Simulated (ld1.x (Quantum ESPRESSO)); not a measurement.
# Pseudopotential generation for Au: TM, PBE

Do these settings give a usable potential? It is generated, then checked for transferability, scattering, ghosts and hardness.

Method: ld1.x (Quantum ESPRESSO) 7.5, PBE, scalar-relativistic.

### Step 1. The atom and the settings

Typed settings, in words:

```
element                        : gold (Au, Z = 79)
type                           : norm-conserving Troullier–Martins (Kleinman–Bylander form)
frozen core                    : [Kr] 4d10 4f14
valence charge                 : 19
reference configuration        : 5s2 5p6 5d10 6s1 6p0
partial waves                  : 5p (bound): rc 1.85 bohr; 5d (bound): rc 1.70 bohr; 5s (bound): rc 0.95 bohr
occupied shells without a wave : 6s
local potential                : the s channel
core correction                : a·sin(br)/r model core, default radius (core density twice the valence density)
```

The outer shells as boxes (Hund's rule for the drawing; the calculation is spin-unpolarised):

```
[Kr] core
4d [↑↓][↑↓][↑↓][↑↓][↑↓]
4f [↑↓][↑↓][↑↓][↑↓][↑↓][↑↓][↑↓]
5s [↑↓]
5p [↑↓][↑↓][↑↓]
5d [↑↓][↑↓][↑↓][↑↓][↑↓]
6s [↑ ]
6p [  ][  ][  ]
```

An earlier all-electron run gives the scale for the radii.

All-electron outer shells of the reference configuration (PBE, scalar-relativistic, ld1.x):

| shell | level (eV) | outermost node (bohr) | outermost maximum (bohr) |
| --- | --- | --- | --- |
| 4d | -325.90 | 0.20 | 0.41 |
| 5s | -108.37 | 0.48 | 0.84 |
| 4f | -81.12 | – | 0.37 |
| 5p | -59.78 | 0.52 | 0.96 |
| 5d | -6.88 | 0.56 | 1.21 |
| 6s | -5.76 | 1.11 | 2.32 |
| 6p | -0.77 | 1.32 | 3.64 |

### Step 2. The generation run

Contents of Au.in:

```
 &input
   title='Au', zed=79., rel=1, dft='PBE', iswitch=3,
   config='[Xe] 4f14 5d10 6s1 6p0',
   nld=3, rlderiv=2.00, eminld=-10.0, emaxld=5.0, deld=0.04
 /
 &inputp
   pseudotype=2, tm=.true., lloc=0,
   nlcc=.true.,
   file_pseudopw='Au.UPF', file_wfcaegen='ae.wfc', file_wfcncgen='nc.wfc', file_beta='beta', file_chi='chi'
 /
3
5P  2  1   6.00   0.00  1.85  1.85  0.0
5D  3  2  10.00   0.00  1.70  1.70  0.0
5S  1  0   2.00   0.00  0.95  0.95  0.0
 &test
   configts(1)='5s2 5p6 5d10 6s1 6p0'
 /
```

Command:

```console
$ ld1.x < Au.in > Au.out
```

The output, Au.out (without the banner and most projector matrices):

```text
     Program LD1 v.7.5
     --------------------------- All-electron run ----------------------------

     Au
     scalar relativistic calculation

     atomic number is 79.00
     dft =PBE   lsd =0 sic =0 latt =0  beta=0.20 tr2=1.0E-14
     Exchange-correlation= PBE
                           (   1   4   3   4   0   0   0)
     mesh =1279 r(mesh) = 100.03820 a.u. xmin = -7.00 dx = 0.01250
     1 Ry =  13.60569312 eV, c = 137.03599908

     n l     nl                  e(Ry)          e(Ha)          e(eV)
     1 0     1S 1( 2.00)     -5937.8510     -2968.9255    -80788.5789
     2 0     2S 1( 2.00)     -1047.6448      -523.8224    -14253.9334
     2 1     2P 1( 6.00)      -905.5357      -452.7678    -12320.4405
     3 0     3S 1( 2.00)      -247.2699      -123.6349     -3364.2783
     3 1     3P 1( 6.00)      -206.0597      -103.0298     -2803.5848
     4 0     4S 1( 2.00)       -53.6700       -26.8350      -730.2170
     4 1     4P 1( 6.00)       -40.1602       -20.0801      -546.4072
     3 2     3D 1(10.00)      -162.0868       -81.0434     -2205.3027
     5 0     5S 1( 2.00)        -7.9649        -3.9825      -108.3683
     5 1     5P 1( 6.00)        -4.3939        -2.1969       -59.7817
     4 2     4D 1(10.00)       -23.9531       -11.9765      -325.8979
     4 3     4F 1(14.00)        -5.9624        -2.9812       -81.1221
     5 2     5D 1(10.00)        -0.5054        -0.2527        -6.8769
     6 0     6S 1( 1.00)        -0.4235        -0.2117        -5.7619
     6 1     6P 1( 0.00)        -0.0566        -0.0283        -0.7702

     final scf error:  3.8E-15 reached in  36 iterations

     Etot =  -38023.750736 Ry,  -19011.875368 Ha, -517339.483893 eV

     Ekin =   42555.914498 Ry,   21277.957249 Ha,  579002.713234 eV
     Encl =  -94627.523971 Ry,  -47313.761985 Ha,-1287473.052138 eV
     Eh   =   14772.435361 Ry,    7386.217681 Ha,  200989.222207 eV
     Exc  =    -724.576625 Ry,    -362.288312 Ha,   -9858.367198 eV

     normalization and overlap integrals

     s(1S/1S) =  1.000000  <r> =   0.0169  <r2> =    0.0004  r(max) =   0.0104
     s(2S/2S) =  1.000000  <r> =   0.0711  <r2> =    0.0060  r(max) =   0.0604
     s(2P/2P) =  1.000000  <r> =   0.0642  <r2> =    0.0050  r(max) =   0.0501
     s(3S/3S) =  1.000000  <r> =   0.1838  <r2> =    0.0386  r(max) =   0.1704
     s(3P/3P) =  1.000000  <r> =   0.1851  <r2> =    0.0397  r(max) =   0.1683
     s(4S/4S) =  1.000000  <r> =   0.4070  <r2> =    0.1869  r(max) =   0.3841
     s(4P/4P) =  1.000000  <r> =   0.4335  <r2> =    0.2136  r(max) =   0.4038
     s(3D/3D) =  1.000000  <r> =   0.1677  <r2> =    0.0329  r(max) =   0.1378
     s(5S/5S) =  1.000000  <r> =   0.9270  <r2> =    0.9644  r(max) =   0.8441
     s(5P/5P) =  1.000000  <r> =   1.0731  <r2> =    1.3040  r(max) =   0.9565
     s(4D/4D) =  1.000000  <r> =   0.4584  <r2> =    0.2428  r(max) =   0.4088
     s(4F/4F) =  1.000000  <r> =   0.4987  <r2> =    0.3015  r(max) =   0.3746
     s(5D/5D) =  1.000000  <r> =   1.6193  <r2> =    3.1846  r(max) =   1.2129
     s(6S/6S) =  1.000000  <r> =   2.8675  <r2> =    9.5123  r(max) =   2.3234
     s(6P/6P) =  1.000000  <r> =   5.0740  <r2> =   31.4105  r(max) =   3.6439

     ------------------------ End of All-electron run ------------------------

     --------------------- Generating NC pseudopotential ---------------------

      Generating local pot.: lloc=0, matching radius rcloc =   0.9500

      Computing core charge for nlcc:

       r > 0.74 : true rho core
       r < 0.74 : rho core = a sin(br)/r    a=  54.23  b=   3.64

      Integrated core pseudo-charge :  15.46

      Wfc   5P  rcut= 1.832  Using Troullier-Martins method

      Wfc   5D  rcut= 1.700  Using Troullier-Martins method

     ------------------- End of pseudopotential generation -------------------

     [... the all-electron block is printed once more ...]


     Computing logarithmic derivative in   2.01239
     Computing logarithmic derivative in   2.01239
     Computing the partial wave expansion
       no projector for channel:   0
     R is outside the sphere for l=    1 j= 0.00
     R is outside the sphere for l=    2 j= 0.00

     ---------------------- Testing the pseudopotential ----------------------

     Au
     scalar relativistic calculation

     atomic number is 79.00   valence charge is 19.00
     dft =PBE   lsd =0 sic =0 latt =0  beta=0.20 tr2=1.0E-14
     mesh =1279 r(mesh) = 100.03820 xmin = -7.00 dx = 0.01250

     n l     nl             e AE (Ry)        e PS (Ry)    De AE-PS (Ry)
     1 0     5S   1( 2.00)       -7.96492       -7.96513        0.00021
     2 1     5P   1( 6.00)       -4.39388       -4.39388       -0.00000
     3 2     5D   1(10.00)       -0.50544       -0.50545        0.00000
     2 0     6S   1( 1.00)       -0.42349       -0.43220        0.00871  !
     3 1     6P   1( 0.00)       -0.05661       -0.05997        0.00336

     eps = 1.3E-15  iter = 14

     Etot =  -38023.750736 Ry,  -19011.875368 Ha, -517339.483893 eV
     Etotps =  -317.837353 Ry,    -158.918676 Ha,   -4324.397486 eV

     Ekin =      87.476842 Ry,      43.738421 Ha,    1190.183065 eV
     Encl =    -569.492165 Ry,    -284.746082 Ha,   -7748.335630 eV
     Ehrt =     233.649063 Ry,     116.824532 Ha,    3178.957453 eV
     Ecxc =     -74.519132 Ry,     -37.259566 Ha,   -1013.884440 eV
     (Ecc =     -42.212964 Ry,     -21.106482 Ha,    -574.336637 eV)
     Epseu=       5.048039 Ry,       2.524019 Ha,      68.682066 eV

     ---------------------- End of pseudopotential test ----------------------
```

It took 4.6 s on 1 thread, shared host. (Generation and the later configuration tests together.)

Partial waves on a coarse radial grid (AE all-electron, PS pseudo):

```csv
r (bohr),5d AE,5d PS
0.093,0.2697,0.0020
0.185,0.0359,0.0157
0.278,-0.3248,0.0506
0.370,-0.4043,0.1112
0.463,-0.2559,0.1988
0.555,-0.0142,0.3062
0.648,0.2372,0.4262
0.740,0.4508,0.5447
0.833,0.6175,0.6533
0.925,0.7336,0.7409
1.018,0.8080,0.8048
1.110,0.8473,0.8426
1.203,0.8606,0.8574
1.295,0.8547,0.8532
1.388,0.8351,0.8346
1.480,0.8067,0.8067
1.573,0.7723,0.7722
1.665,0.7348,0.7348
1.758,0.6954,0.6954
1.850,0.6560,0.6560
1.943,0.6167,0.6167
2.035,0.5789,0.5789
2.128,0.5420,0.5420
2.220,0.5073,0.5073
2.313,0.4739,0.4739
2.405,0.4427,0.4427
```

(Part 1 of 2 ends here.)
